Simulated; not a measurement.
# LuNb6H: from a guess to a relaxed structure, part 3 of 4

The task: take a trial cell of LuNb6H to zero force and stress.

DFT PBE, scalar-relativistic, plane waves, PAW. Earlier steps stand in the parts before.

## Step 4: Spin check on a coarse mesh

Contents of input.yaml:

```yaml
crystal:
  lattice:
    - [5.3596553294, 0.0, 0.0]
    - [0.0, 5.3596553294, 0.0]
    - [0.0, 0.0, 5.3596553294]
  atoms:
    - { symbol: Lu, position: [0.5, 0.5, 0.5] }
    - { symbol: Nb, position: [0.0, 0.5, 0.5], spin: 1.0 }
    - { symbol: Nb, position: [0.5, 0.0, 0.5], spin: 1.0 }
    - { symbol: Nb, position: [0.5, 0.5, 0.0], spin: 1.0 }
    - { symbol: Nb, position: [0.5, 0.0, 0.0], spin: 1.0 }
    - { symbol: Nb, position: [0.0, 0.5, 0.0], spin: 1.0 }
    - { symbol: Nb, position: [0.0, 0.0, 0.5], spin: 1.0 }
    - { symbol: H, position: [0.0, 0.0, 0.0] }
basis:
  ecutwfc: 420
kpoints:
  mp_grid: { grid: [4, 4, 4] }
hamiltonian:
  xc: pbe
scf:
  occupations: { method: gaussian, width: 0.1 }
  lower_state_search: "off"
output:
  forces: true
  stress: true
  eigenvalues: true
  populations: true
magnetization:
  spin_polarized: true
```

Command:

```sh
> dft run input.yaml --threads 1 --pin off --max-ram 2560MiB --backend cpu --events-out ev --progress --plain --runs-dir out
```

Log, shortened:

```text
[...]
SCF converged after 20 iterations
Magnetization: -0.0000 μB (52.0000 up, 52.0000 down)
Absolute magnetization: 0.0001 μB (∫|ρ↑−ρ↓|, with the PAW one-centre terms)
Spin contamination: 0.0000 ħ² per cell (⟨S²⟩ above its minimum at these occupations)
[...]
Free energy (F): -42052.603988 eV
[...]
E sigma→0 (E₀):  -42052.575292 eV
Entropy (-TS):   -0.057391 eV (-7.174 meV/atom)
Fermi energy:    14.973695 eV
[...]
  P = ⅓ Tr σ = -0.2174 GPa (-2.174 kbar)
--- Band table (eV; the first three rows and the last of 20) ---
[...]
--- Löwdin populations: 8 sites ---
  site symbol       q [e]    m [muB]
     0     Lu     25.2777    -0.0000
     1     Nb     12.9741    -0.0000
     2     Nb     12.9741    -0.0000
     3     Nb     12.9741    -0.0000
     4     Nb     12.7979     0.0000
     5     Nb     12.7979     0.0000
     6     Nb     12.7979     0.0000
     7      H      1.1116    -0.0000
  spilling = 0.002833 (of n_electrons = 104.000000)
```

Wall time 65 s (1 thread of Intel Xeon at 2.50GHz (Skylake/Cascade Lake), shared host); peak memory 0.54 GiB.

By site:

| atom | Löwdin electrons |
| --- | --- |
| Lu1 | 25.28 |
| Nb2 | 12.97 |
| Nb3 | 12.97 |
| Nb4 | 12.97 |
| Nb5 | 12.80 |
| Nb6 | 12.80 |
| Nb7 | 12.80 |
| H8 | 1.11 |

The Löwdin counts miss 0.29 of the 104 electrons, which the atomic orbitals do not span, so they are no charges.

The same cell is solved with trial moments on Nb. The largest site moment that stays is 0.00 μB and the cell's total 0.00 μB. The workflow keeps spin only above 0.25 μB on a site, so the next run goes without spin.

## Step 5: Final relaxation

The end of the coarse run is made exact in the group found at a tolerance of 0.06 Å and reduced to its primitive cell.

Contents of input.yaml:

```yaml
crystal:
  lattice:
    - [5.3596553294, 0.0, 0.0]
    - [0.0, 5.3596553294, 0.0]
    - [0.0, 0.0, 5.3596553294]
  atoms:
    - { symbol: Lu, position: [0.5, 0.5, 0.5] }
    - { symbol: Nb, position: [0.0, 0.5, 0.5] }
    - { symbol: Nb, position: [0.5, 0.0, 0.5] }
    - { symbol: Nb, position: [0.5, 0.5, 0.0] }
    - { symbol: Nb, position: [0.5, 0.0, 0.0] }
    - { symbol: Nb, position: [0.0, 0.5, 0.0] }
    - { symbol: Nb, position: [0.0, 0.0, 0.5] }
    - { symbol: H, position: [0.0, 0.0, 0.0] }
basis:
  ecutwfc: 420
kpoints:
  mp_grid: { grid: [8, 8, 8] }
hamiltonian:
  xc: pbe
scf:
  occupations: { method: gaussian, width: 0.1 }
output:
  forces: true
  stress: true
  eigenvalues: true
relax:
  adjacent_minimum: "off"
  f_tol: 0.01
  max_steps: 80
  cell: { stress_tol: 0.05 }
```

Command:

```sh
> dft run input.yaml --threads 1 --pin off --max-ram 2560MiB --backend cpu --events-out ev --progress --plain --runs-dir out
```

Log:

```text
Warning: RAYON_NUM_THREADS=1 ignored (pool sized by the plan → 1); use --threads N
[... 10 set-up lines as earlier in the session ...]
Crystal: 8 atoms, lattice volume = 153.961 Å³
Basis set: ecut = 420 eV, 2969 PW (Γ), exchange–correlation on 72×72×72 points (8 copies of the dense FFT grid, shifted against one another)
Bands: 63, of which v1, the nominal top of the filled ones, is band 52 counted from 1 (51 counted from 0)
[... 1 set-up line as earlier in the session ...]
Space group: Pm-3m (ITA 221), of the structure as read, at distance tolerance 5.4e-5 Å
k-points: 35 of 512
[... 10 set-up lines as earlier in the session ...]
SCF iter   1: F=—  HF=-42052.865908 eV  |F-HF|=—  |Δ(HF+E_count)|=         —  Δρ=9.97e-3  dr2=6.25e-1  ethr=1.77e-3  ⟨swp⟩=6.7  Hψ=9081  notcnv=0
preconditioner: auto → Kerker (q_TF=auto, 2.556 Å⁻¹)  [metal: Δε(μ)=0.001 eV  Ē_g=4.033 eV  σ=0.100 eV  W_gap=0.00  n_scr=32 (ndim 8)  ℏωp=20.7 eV  f_vac=0.000  D(μ)=8.66/eV (n_scr^D=80)]
SCF iter   2: F=—  HF=-42052.815298 eV  |F-HF|=—  |Δ(HF+E_count)|=   5.06e-2  Δρ=4.97e-3  dr2=1.61e-1  ethr=6.01e-4  ⟨swp⟩=2.1  Hψ=3146  notcnv=0  defer=12
SCF iter   3: F=—  HF=-42052.802530 eV  |F-HF|=—  |Δ(HF+E_count)|=   1.28e-2  Δρ=2.62e-3  dr2=1.48e-2  ethr=1.55e-4  ⟨swp⟩=2.8  Hψ=4090  notcnv=0  defer=12
SCF iter   4: F=—  HF=-42052.788353 eV  |F-HF|=—  |Δ(HF+E_count)|=   1.42e-2  Δρ=1.23e-3  dr2=4.59e-3  ethr=1.43e-5  ⟨swp⟩=3.0  Hψ=4718  notcnv=0  defer=37
SCF iter   5: F=—  HF=-42052.787250 eV  |F-HF|=—  |Δ(HF+E_count)|=   1.10e-3  Δρ=6.06e-4  dr2=6.06e-4  ethr=4.42e-6  ⟨swp⟩=2.4  Hψ=3944  notcnv=0  defer=37
SCF iter   6: F=—  HF=-42052.787052 eV  |F-HF|=—  |Δ(HF+E_count)|=   1.98e-4  Δρ=1.81e-4  dr2=4.21e-5  ethr=5.83e-7  ⟨swp⟩=3.0  Hψ=4710  notcnv=0  defer=37
SCF iter   7: F=—  HF=-42052.787329 eV  |F-HF|=—  |Δ(HF+E_count)|=   2.77e-4  Δρ=9.01e-5  dr2=1.10e-5  ethr=4.04e-8  ⟨swp⟩=2.7  Hψ=3926  notcnv=0  defer=37
SCF iter   8: F=—  HF=-42052.787309 eV  |F-HF|=—  |Δ(HF+E_count)|=   1.95e-5  Δρ=1.54e-5  dr2=2.71e-7  ethr=1.06e-8  ⟨swp⟩=3.0  Hψ=4526  notcnv=0  defer=37
SCF iter   9: F=-42052.787310 eV  HF=-42052.787310 eV  |F-HF|=1.82e-8  |Δ(HF+E_count)|=   2.64e-8  Δρ=8.06e-6  dr2=6.83e-8  ethr=9.62e-11  ⟨swp⟩=14.8  Hψ=14752  notcnv=0
SCF 1 converged in 9 iterations: F = -42052.787310 eV  dr2 = 6.83e-8
relax step   1: F+E_penalty+E_count = -42052.78730950 eV  Δ(F+E_penalty+E_count) = +0.000e0 eV  max|allowed force component| = 4.242e-29 eV/Å  Δτ_max = 0.0000 Å  P = +0.191 GPa  Ω = 153.961 Å³  (9 SCF iters, dr2 threshold 1.00e-7 eV, accepted)
Crystal: 8 atoms, lattice volume = 154.569 Å³
[... 2 set-up lines as earlier in the session ...]
iter 1 solved again at ethr=1.71e-6 eV; its pass at ethr=3.10e-3 eV (dr2=1.77e-3 eV) is discarded
SCF iter   1: F=—  HF=-42052.787019 eV  |F-HF|=—  |Δ(HF+E_count)|=         —  Δρ=5.29e-4  dr2=1.79e-3  ethr=1.71e-6  ⟨swp⟩=2.8  Hψ=11112  notcnv=0
preconditioner: auto → Kerker (q_TF=auto, 2.554 Å⁻¹)  [metal: Δε(μ)=0.012 eV  Ē_g=3.938 eV  σ=0.100 eV  W_gap=0.07  n_scr=32 (ndim 8)  ℏωp=20.7 eV  f_vac=0.000  D(μ)=9.05/eV (n_scr^D=80)]
SCF iter   2: F=—  HF=-42052.786873 eV  |F-HF|=—  |Δ(HF+E_count)|=   1.46e-4  Δρ=2.47e-4  dr2=4.43e-4  ethr=1.71e-6  ⟨swp⟩=1.1  Hψ=2207  notcnv=0
SCF iter   3: F=—  HF=-42052.786835 eV  |F-HF|=—  |Δ(HF+E_count)|=   3.81e-5  Δρ=8.24e-5  dr2=1.30e-5  ethr=4.26e-7  ⟨swp⟩=2.0  Hψ=3268  notcnv=0
SCF iter   4: F=—  HF=-42052.787082 eV  |F-HF|=—  |Δ(HF+E_count)|=   2.47e-4  Δρ=4.43e-5  dr2=6.02e-6  ethr=1.25e-8  ⟨swp⟩=3.0  Hψ=5064  notcnv=0
SCF iter   5: F=—  HF=-42052.787081 eV  |F-HF|=—  |Δ(HF+E_count)|=   1.63e-6  Δρ=1.81e-5  dr2=1.81e-6  ethr=5.79e-9  ⟨swp⟩=2.3  Hψ=3335  notcnv=0
SCF iter   6: F=—  HF=-42052.787080 eV  |F-HF|=—  |Δ(HF+E_count)|=   3.98e-7  Δρ=5.40e-6  dr2=1.13e-7  ethr=1.74e-9  ⟨swp⟩=2.0  Hψ=3373  notcnv=0
SCF iter   7: F=-42052.787080 eV  HF=-42052.787080 eV  |F-HF|=1.08e-9  |Δ(HF+E_count)|=   4.10e-8  Δρ=9.47e-7  dr2=2.51e-9  ethr=8.77e-11  ⟨swp⟩=8.5  Hψ=12706  notcnv=0
SCF 2 converged in 7 iterations: F = -42052.787080 eV  dr2 = 2.51e-9
relax step   2: F+E_penalty+E_count = -42052.78708022 eV  Δ(F+E_penalty+E_count) = +2.293e-4 eV  max|allowed force component| = 1.105e-28 eV/Å  Δτ_max = 0.0000 Å  P = -0.232 GPa  Ω = 154.569 Å³  energy of the carried Pulay correction = -1.485e-4 eV  (7 SCF iters, dr2 threshold 9.12e-8 eV, rejected (line search))
Crystal: 8 atoms, lattice volume = 154.235 Å³
iter 1 solved again at ethr=5.06e-7 eV; its pass at ethr=3.10e-3 eV (dr2=5.26e-4 eV) is discarded
SCF iter   1: F=—  HF=-42052.787212 eV  |F-HF|=—  |Δ(HF+E_count)|=         —  Δρ=2.89e-4  dr2=5.31e-4  ethr=5.06e-7  ⟨swp⟩=2.8  Hψ=10927  notcnv=0
preconditioner: auto → Kerker (q_TF=auto, 2.555 Å⁻¹)  [metal: Δε(μ)=0.006 eV  Ē_g=3.948 eV  σ=0.100 eV  W_gap=0.03  n_scr=32 (ndim 8)  ℏωp=20.7 eV  f_vac=0.000  D(μ)=8.97/eV (n_scr^D=80)]
SCF iter   2: F=—  HF=-42052.787169 eV  |F-HF|=—  |Δ(HF+E_count)|=   4.24e-5  Δρ=1.35e-4  dr2=1.31e-4  ethr=5.06e-7  ⟨swp⟩=1.1  Hψ=2207  notcnv=0
SCF iter   3: F=—  HF=-42052.787158 eV  |F-HF|=—  |Δ(HF+E_count)|=   1.12e-5  Δρ=4.36e-5  dr2=3.71e-6  ethr=1.26e-7  ⟨swp⟩=2.0  Hψ=3238  notcnv=0
SCF iter   4: F=—  HF=-42052.787406 eV  |F-HF|=—  |Δ(HF+E_count)|=   2.48e-4  Δρ=2.44e-5  dr2=1.77e-6  ethr=3.57e-9  ⟨swp⟩=3.0  Hψ=5079  notcnv=0
SCF iter   5: F=—  HF=-42052.787405 eV  |F-HF|=—  |Δ(HF+E_count)|=   5.19e-7  Δρ=1.05e-5  dr2=5.80e-7  ethr=1.70e-9  ⟨swp⟩=2.3  Hψ=3357  notcnv=0
SCF iter   6: F=—  HF=-42052.787405 eV  |F-HF|=—  |Δ(HF+E_count)|=   1.39e-7  Δρ=3.11e-6  dr2=3.95e-8  ethr=5.58e-10  ⟨swp⟩=2.0  Hψ=3316  notcnv=0
SCF iter   7: F=—  HF=-42052.787405 eV  |F-HF|=—  |Δ(HF+E_count)|=   1.56e-8  Δρ=5.84e-7  dr2=8.96e-10  ethr=3.80e-11  ⟨swp⟩=2.3  Hψ=4088  notcnv=0
SCF iter   8: F=—  HF=-42052.787405 eV  |F-HF|=—  |Δ(HF+E_count)|=  2.76e-10  Δρ=2.52e-7  dr2=1.67e-10  ethr=1.00e-12  ⟨swp⟩=2.5  Hψ=4322  notcnv=0
SCF iter   9: F=-42052.787405 eV  HF=-42052.787405 eV  |F-HF|=1.46e-11  |Δ(HF+E_count)|=  5.82e-11  Δρ=5.47e-8  dr2=5.05e-12  ethr=1.00e-12  ⟨swp⟩=6.8  Hψ=10957  notcnv=0
SCF 3 converged in 9 iterations: F = -42052.787405 eV  dr2 = 5.05e-12
relax step   3: F+E_penalty+E_count = -42052.78740506 eV  Δ(F+E_penalty+E_count) = -9.556e-5 eV  max|allowed force component| = 1.503e-28 eV/Å  Δτ_max = 0.0000 Å  P = -0.001 GPa  Ω = 154.235 Å³  energy of the carried Pulay correction = -6.694e-5 eV  (9 SCF iters, accepted)
[... 1 set-up line as earlier in the session ...]
iter 1 solved again at ethr=8.02e-8 eV; its pass at ethr=3.10e-3 eV (dr2=8.34e-5 eV) is discarded
SCF iter   1: F=—  HF=-42052.787201 eV  |F-HF|=—  |Δ(HF+E_count)|=         —  Δρ=4.92e-5  dr2=7.82e-8  ethr=8.02e-8  ⟨swp⟩=4.8  Hψ=17643  notcnv=0
preconditioner: auto → Kerker (q_TF=auto, 2.555 Å⁻¹)  [metal: Δε(μ)=0.006 eV  Ē_g=3.947 eV  σ=0.100 eV  W_gap=0.03  n_scr=32 (ndim 8)  ℏωp=20.7 eV  f_vac=0.000  D(μ)=8.99/eV (n_scr^D=80)]
SCF iter   2: F=—  HF=-42052.787467 eV  |F-HF|=—  |Δ(HF+E_count)|=   2.66e-4  Δρ=2.50e-5  dr2=2.13e-8  ethr=7.52e-11  ⟨swp⟩=3.5  Hψ=5939  notcnv=0
SCF iter   3: F=—  HF=-42052.787471 eV  |F-HF|=—  |Δ(HF+E_count)|=   3.86e-6  Δρ=2.21e-6  dr2=3.05e-9  ethr=2.05e-11  ⟨swp⟩=3.0  Hψ=3924  notcnv=0
iter 4 did not close the SCF: its close was put off for the readings that it lacked (scf_convergence_deferred on its scf_iter line)
SCF iter   4: F=-42052.787471 eV  HF=-42052.787471 eV  |F-HF|=0.00e0  |Δ(HF+E_count)|=   1.39e-8  Δρ=1.45e-7  dr2=5.15e-11  ethr=2.94e-12  ⟨swp⟩=3.0  Hψ=4409  notcnv=0
iter 5 did not close the SCF: its close was put off for the readings that it lacked (scf_convergence_deferred on its scf_iter line)
SCF iter   5: F=-42052.787471 eV  HF=-42052.787471 eV  |F-HF|=1.46e-11  |Δ(HF+E_count)|=  2.91e-11  Δρ=9.23e-8  dr2=2.21e-11  ethr=1.00e-12  ⟨swp⟩=1.4  Hψ=2270  notcnv=0
iter 6 did not close the SCF: its close was put off for the readings that it lacked (scf_convergence_deferred on its scf_iter line)
SCF iter   6: F=-42052.787471 eV  HF=-42052.787471 eV  |F-HF|=7.28e-12  |Δ(HF+E_count)|=    0.00e0  Δρ=2.42e-8  dr2=1.09e-12  ethr=1.00e-12  ⟨swp⟩=1.1  Hψ=2208  notcnv=0
iter 7 did not close the SCF: its close was put off for the readings that it lacked (scf_convergence_deferred on its scf_iter line)
SCF iter   7: F=-42052.787471 eV  HF=-42052.787471 eV  |F-HF|=0.00e0  |Δ(HF+E_count)|=  1.46e-11  Δρ=1.05e-8  dr2=9.39e-14  ethr=1.00e-12  ⟨swp⟩=1.0  Hψ=2205  notcnv=0
SCF iter   8: F=-42052.787471 eV  HF=-42052.787471 eV  |F-HF|=0.00e0  |Δ(HF+E_count)|=  7.28e-12  Δρ=5.30e-9  dr2=5.49e-14  ethr=1.00e-12  ⟨swp⟩=4.3  Hψ=9423  notcnv=0
SCF 4 converged in 8 iterations: F = -42052.787471 eV  dr2 = 5.49e-14
relax step   4: F+E_penalty+E_count = -42052.78747109 eV  Δ(F+E_penalty+E_count) = -6.603e-5 eV  max|allowed force component| = 9.759e-29 eV/Å  Δτ_max = 0.0000 Å  P = -0.001 GPa  Ω = 154.235 Å³  stress off target by 5.16e-4 GPa  SCF on the basis re-selected at this cell (its energy is not comparable with the rows above)  (8 SCF iters)
basis re-selected at this cell: Δ(F+E_penalty+E_count) = -6.603e-5 eV, ΔP = +0.000 GPa vs the last step (what re-selecting the basis moved, of the pressure what is left beyond the Pulay correction that the steps carried, after the strain that the cell walked since its last selection, with what the two solves' SCF thresholds leave and, on support functions, any second-order correction that the steps lacked; it is no measure of the basis error at this ecutwfc). This SCF's stress stands 5.16e-4 GPa from its target on what of the cell is left free (relax.cell.stress_tol is 5.00e-2 GPa) and its largest allowed force component is 9.76e-29 eV/Å (relax.f_tol is 1.00e-2 eV/Å): within both
SCF converged after 8 iterations
Free energy (F): -42052.787471 eV
Harris-Foulkes:  -42052.787471 eV  (|F-HF|=0.00e0)
Internal energy: -42052.742534 eV  (E = F + TS)
E sigma→0 (E₀):  -42052.765003 eV
Entropy (-TS):   -0.044937 eV (-5.617 meV/atom)
Fermi energy:    14.909971 eV
--- Per-component energies (eV) ---
  E_band       = -601.477629
  E_kinetic    = 2807.644099
  E_local      = -13097.510143  (includes V_loc(G=0)·N_el)
  E_nonlocal   = 1308.269617
  E_hartree    = 5113.133872
  E_xc         = -1277.521562
  E_vxc        = -1544.050313  (∫ρ·V_xc dr)
  E_paw        = -25819.732275  (= ΣΔE_a)
  E_vpaw       = -302.097813  (= ΣTr[D̂ρ^β])
  E_aug_tail   = -0.000817  (compensation charges beyond the density's cutoff)
  E_ewald      = -11087.025325
  E_smearing   = -0.044937  (= −TS)
  E_closure    = -0.000000  (closes the sum)
  Σ components = -42052.787471   (vs F -42052.787471, Δ=0.00e0)
--- Forces (eV/Å), atoms counted from 1 ---
  atom   1  Lu     0.00000000    -0.00000000     0.00000000
  atom   2  Nb    -0.00000000     0.00000000     0.00000000
  atom   3  Nb    -0.00000000     0.00000000     0.00000000
  atom   4  Nb    -0.00000000    -0.00000000     0.00000000
  atom   5  Nb     0.00000000     0.00000000     0.00000000
  atom   6  Nb     0.00000000     0.00000000    -0.00000000
  atom   7  Nb    -0.00000000    -0.00000000     0.00000000
  atom   8  H      0.00000000     0.00000000    -0.00000000
  max |Σ_I F_I| component: 1.63e-28 eV/Å
--- Stress (GPa, compression-positive) ---
       -0.000516       0.000000       0.000000
        0.000000      -0.000516      -0.000000
        0.000000      -0.000000      -0.000516
  P = ⅓ Tr σ = -0.0005 GPa (-0.005 kbar)
--- Band table (eV; the first three rows and the last of 35) ---
  k-point 0: bands = ["-40.1889", "-40.0559", "-40.0334", "-40.0334", "-39.3926", "-39.3926", "-39.3125", "-16.6567", "-16.6567", "-16.6567", "-16.5937", "-16.5937", "-16.5937", "-16.1913", "-16.1913", "-16.1913", "-15.7959", "-15.7959", "-15.7959", "-14.9923", "-14.9923", "-14.9923", "-14.9919", "-14.9919", "-14.9919", "-10.7679", "-10.7679", "-10.7679", "8.8034", "10.8904", "10.8904", "10.8904", "10.8985", "10.8985", "10.8985", "10.9142", "10.9194", "11.0620", "11.0620", "11.0620", "12.2480", "12.2480", "12.3772", "12.3772", "12.7238", "12.8845", "12.8845", "12.8845", "13.3818", "14.2197", "14.2197", "15.6053", "15.6053", "15.6053", "16.6133", "16.6133", "16.6133", "17.3371", "17.3371", "17.3371", "17.5837", "17.5837", "18.0719"]
  k-point 1: bands = ["-40.1851", "-40.0554", "-40.0345", "-40.0311", "-39.3952", "-39.3920", "-39.3170", "-16.6529", "-16.6529", "-16.6076", "-16.5944", "-16.5944", "-16.5432", "-16.1923", "-16.1923", "-16.1908", "-15.7980", "-15.7980", "-15.7766", "-15.0517", "-15.0516", "-14.9927", "-14.9927", "-14.9920", "-14.9920", "-10.8028", "-10.7686", "-10.7686", "8.9037", "10.8676", "10.8746", "10.8746", "10.8946", "10.8946", "10.8965", "10.9155", "10.9658", "11.1055", "11.1842", "11.1842", "12.2588", "12.2927", "12.4414", "12.4816", "12.8150", "12.8161", "12.9648", "12.9648", "13.4070", "14.1905", "14.3446", "15.2060", "15.2060", "15.4878", "16.6371", "16.9396", "16.9396", "17.1225", "17.1225", "17.3083", "17.5224", "17.5584", "18.0693"]
  k-point 2: bands = ["-40.1754", "-40.0545", "-40.0374", "-40.0255", "-39.4018", "-39.3895", "-39.3291", "-16.6425", "-16.6425", "-16.5971", "-16.5971", "-16.4719", "-16.4011", "-16.1947", "-16.1947", "-16.1882", "-15.8030", "-15.8030", "-15.7285", "-15.2161", "-15.2138", "-14.9940", "-14.9940", "-14.9919", "-14.9919", "-10.8875", "-10.7703", "-10.7703", "9.1793", "10.8409", "10.8564", "10.8564", "10.8921", "10.8941", "10.8941", "10.9105", "10.9938", "11.2202", "11.5027", "11.5027", "12.1611", "12.3621", "12.5766", "12.6350", "12.8032", "13.1588", "13.1588", "13.3456", "13.4111", "14.1190", "14.5627", "14.5627", "14.7165", "15.3454", "16.3857", "16.3857", "16.7050", "17.2016", "17.2285", "17.4726", "17.5475", "17.5475", "18.0646"]
  k-point 34: bands = ["-40.1227", "-40.0206", "-40.0206", "-40.0206", "-39.4158", "-39.4158", "-39.4158", "-16.2698", "-16.1793", "-16.1793", "-16.0987", "-16.0987", "-16.0987", "-16.0619", "-16.0619", "-16.0619", "-15.7304", "-15.6647", "-15.6647", "-15.6025", "-15.6025", "-15.6025", "-15.5583", "-15.5583", "-15.5583", "-11.0198", "-11.0198", "-11.0198", "10.7150", "10.8193", "10.8193", "10.8193", "10.8589", "10.8589", "10.8589", "10.9801", "12.3602", "12.5628", "12.5628", "12.5628", "13.0377", "13.0377", "13.0377", "14.7480", "14.8927", "14.8927", "14.8927", "14.9527", "14.9527", "14.9527", "15.0321", "15.0321", "15.0321", "15.2450", "15.2450", "15.7490", "15.7490", "15.7490", "15.7564", "15.7564", "16.4232", "16.4232", "16.4232"]
--- Relaxed structure (3 steps of the walk, 2 accepted, 1 SCFs on fresh bases) ---
  F+E_penalty+E_count = -42052.78747109 eV   max|allowed force component| = 9.759e-29 eV/Å   (the final SCF, on the basis selected at the relaxed cell)
  cell:  # Å, volume = 154.2348 Å³
    - [5.3628306232534015, 3.209883240645393e-35, 3.209883240645393e-35]
    - [3.209883240645393e-35, 5.3628306232534015, 0.0]
    - [0.0, 0.0, 5.3628306232534015]
  atoms:
    - { symbol: Lu, position: [0.49999999999999994, 0.49999999999999994, 0.49999999999999994] }
    - { symbol: Nb, position: [3.0883762815556445e-46, 0.49999999999999994, 0.49999999999999994] }
    - { symbol: Nb, position: [0.49999999999999994, 1.1983273758580607e-46, 0.49999999999999994] }
    - { symbol: Nb, position: [0.49999999999999994, 0.49999999999999994, 2.723480420466195e-47] }
    - { symbol: Nb, position: [0.49999999999999994, -2.1788043821082817e-47, 5.446760383579133e-48] }
    - { symbol: Nb, position: [-1.4513112375800622e-46, 0.49999999999999994, 5.446939441539647e-48] }
    - { symbol: Nb, position: [-1.7049345994162959e-46, 1.0893878883079291e-46, 0.49999999999999994] }
    - { symbol: H, position: [-5.9535473638172195e-46, -1.0893878883079291e-47, -5.99163338569361e-47] }
```

Wall time 3.9 min (1 thread of Intel Xeon at 2.50GHz (Skylake/Cascade Lake), shared host); peak memory 0.6 GiB.

Step by step:

| step | E - E(step 1) (eV/cell) | largest force component (eV/Å) | pressure (GPa) | volume (Å³) |
| --- | --- | --- | --- | --- |
| 1 | 0.0000 | 0.0000 | 0.19 | 153.96 |
| 2 | 0.0002 | 0.0000 | -0.23 | 154.57 |
| 3 | -0.0001 | 0.0000 | 0.00 | 154.23 |
| 4 | -0.0002 | 0.0000 | 0.00 | 154.23 |

Step 1 is the start. Step 4 repeats the geometry before it on a plane-wave basis chosen anew for that cell, so its energy need not be comparable with the rows above. Step 2 was tried and not accepted.

|  | before | after | change |
| --- | --- | --- | --- |
| a (Å) | 5.360 | 5.363 | +0.1 % |
| b (Å) | 5.360 | 5.363 | +0.1 % |
| c (Å) | 5.360 | 5.363 | +0.1 % |
| volume (Å³/atom) | 19.25 | 19.28 | +0.2 % |
| shortest distance (Å) | 2.680 | 2.681 | +0.1 % |
| space group (0.01 Å) | Pm-3m | Pm-3m | same |

Forces and stress were held to the start's 48 operations: a distortion of lower symmetry was not tested.

[end of part 3 of 4]
